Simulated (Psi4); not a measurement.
**IF (SMILES FI) at M06-2X/def2-TZVPD (core potential, sweep point 8)**

Aim: the vertical ionisation energy of IF at M06-2X/def2-TZVPD (core potential, sweep point 8), from 2 runs. 

The results are computed with Psi4 1.11.

4 further runs of the same task are left out: 4 set aside as unsound or not needed.

### Step 1. Starting point

IF: 2 atoms, total charge 0, spin state singlet. SMILES: `FI`. Geometry: the measured bond length.

Bond lengths: F1–I2 1.910 Å.

### Step 2. A single-point energy at M06-2X/def2-TZVPD (core potential, sweep point 8)

The input, job.in:

```
memory 1600 MB

molecule m {
  0 1
  F      0.00000000     0.00000000     0.00000000
  I      0.00000000     0.00000000     3.60892147
  units au
  symmetry c1
}

set {
  puream true
  scf_type pk
  dft_radial_points 250
  dft_spherical_points 1202
}

energy('m06-2x/def2-TZVPD')
```

Run with:

```bash
$ psi4 -i job.in -o job.out -n 1
```

job.out:

```text
[...]
    !!!  WARNING: ECP capability is in beta. Please check occupations closely.  !!!
[...]
  Running in c1 symmetry.
[...]
  Nuclear repulsion =   62.345496257085365
[...]
  Multiplicity = 1
[...]
  Nalpha       = 17
  Nbeta        = 17
[...]
    Number of basis functions: 99
[...]
   @RKS iter   1:  -397.21781170651889   -2.29492e+00   7.89089e-03 DIIS/ADIIS
[...]
   @RKS iter   8:  -397.44311631432606   -2.78047e-08   5.15644e-07 DIIS
[...]
    Orbital Energies [Eh]
    ---------------------
    Doubly Occupied:
       1A    -25.252892     2A     -7.164975     3A     -5.165529
       4A     -5.144354     5A     -5.144353     6A     -2.133878
       7A     -2.125385     8A     -2.125385     9A     -2.107748
      10A     -2.107748    11A     -1.323414    12A     -0.807832
      13A     -0.546306    14A     -0.539834    15A     -0.539833
      16A     -0.344748    17A     -0.344748
[...]
  @RKS Final Energy:  -397.44311631432606
   => Energetics <=
    Nuclear Repulsion Energy =             62.3454962570853652
    One-Electron Energy =                -780.9627502935061329
    Two-Electron Energy =                 336.8823756019224902
    DFT Exchange-Correlation Energy =     -15.7082378798278270
    Empirical Dispersion Energy =           0.0000000000000000
    VV10 Nonlocal Energy =                  0.0000000000000000
    Total Energy =                       -397.4431163143260619
[...]
 Multipole Moments:
 ------------------------------------------------------------------------------------
     Multipole            Electronic (a.u.)      Nuclear  (a.u.)        Total (a.u.)
 ------------------------------------------------------------------------------------
 L = 1.  Multiply by 2.5417464519 to convert [e a0] to [Debye]
 Dipole X            :          0.0000014            0.0000000            0.0000014
 Dipole Y            :          0.0000041            0.0000000            0.0000041
 Dipole Z            :         17.3141327          -16.5027648            0.8113679
 Magnitude           :                                                    0.8113679
[...]
```

Wall time 22 s (1 thread of AMD EPYC 9R45 (Zen 5), shared host); peak memory 0.84 GiB.

### Step 3. The doublet cation

The input, input.inp:

```
memory 1.6 GB

molecule m {
  1 2
  F      0.00000000     0.00000000     0.00000000
  I      0.00000000     0.00000000     3.60892147
  units bohr
  symmetry c1
}

set {
  basis                def2-TZVPD
  reference            uks
  puream               true
  scf_type             pk
  dft_radial_points    250
  dft_spherical_points 1202
  maxiter              150
}

e = energy('m06-2x')
```

Run with:

```bash
$ psi4 -n 1 input.inp input.out
```

input.out:

```text
[...]
    !!!  WARNING: ECP capability is in beta. Please check occupations closely.  !!!
[...]
  Running in c1 symmetry.
[...]
  Nuclear repulsion =   62.345496257085365
[...]
  Multiplicity = 2
[...]
  Nalpha       = 17
  Nbeta        = 16
[...]
    Number of basis functions: 99
[...]
   @UKS iter   1:  -396.94162048808482   -2.01873e+00   6.05388e-03 DIIS/ADIIS
[...]
   @UKS iter  11:  -397.04979094235671   -6.54908e-08   2.26908e-07 DIIS
[...]
   @S^2 Observed:                7.570929849E-01
[...]
    Orbital Energies [Eh]
    ---------------------
    Alpha Occupied:
       1A    -25.538818     2A     -7.509466     3A     -5.503777
       4A     -5.502870     5A     -5.481289     6A     -2.479175
       7A     -2.476884     8A     -2.459222     9A     -2.457960
      10A     -2.452922    11A     -1.598888    12A     -1.141557
      13A     -0.822635    14A     -0.820998    15A     -0.809634
      16A     -0.683346    17A     -0.645387
    Alpha Virtual:
      18A     -0.372927    19A     -0.159495    20A     -0.117705
      21A     -0.111629    22A     -0.108276    23A     -0.107378
      24A     -0.105084    25A     -0.088876    26A     -0.080817
[...]
  @UKS Final Energy:  -397.04979094235671
   => Energetics <=
    Nuclear Repulsion Energy =             62.3454962570853652
    One-Electron Energy =                -770.2124401971739189
    Two-Electron Energy =                 326.3704614415008791
    DFT Exchange-Correlation Energy =     -15.5533084437690601
    Empirical Dispersion Energy =           0.0000000000000000
    VV10 Nonlocal Energy =                  0.0000000000000000
    Total Energy =                       -397.0497909423567080
[...]
 Multipole Moments:
 ------------------------------------------------------------------------------------
     Multipole            Electronic (a.u.)      Nuclear  (a.u.)        Total (a.u.)
 ------------------------------------------------------------------------------------
 L = 1.  Multiply by 2.5417464519 to convert [e a0] to [Debye]
 Dipole X            :         -0.0000015            0.0000000           -0.0000015
 Dipole Y            :          0.0000040            0.0000000            0.0000040
 Dipole Z            :         17.4562691          -16.5027648            0.9535042
 Magnitude           :                                                    0.9535042
[...]
```

Run time: 48 s. Hardware: 1 thread of AMD EPYC 9R45 (Zen 5), shared host; peak memory 0.84 GiB.

### Step 4. What came out

Level: M06-2X/def2-TZVPD (core potential, sweep point 8).

| quantity | value |
| --- | --- |
| singlet IF: total energy | -397.44312 Eh |
| singlet IF: dipole moment | 2.06 D |
| singlet IF: HOMO energy | -9.38 eV |
| singlet IF: LUMO energy | -2.45 eV |
| singlet IF: HOMO–LUMO gap | 6.93 eV |
| doublet cation: total energy | -397.04979 Eh |
| doublet cation: HOMO energy (highest over α and β) | -17.11 eV |
| doublet cation: LUMO energy (lowest over α and β) | -11.98 eV |
| doublet cation: ⟨S²⟩ | 0.757 |
| vertical ionisation energy (to the doublet cation) | 10.703 eV |

In words: Removing an electron at fixed nuclei costs 10.70 eV (1033 kJ/mol). −ε(HOMO) before ionisation, 9.38 eV, is 1.32 eV below this ionisation energy.
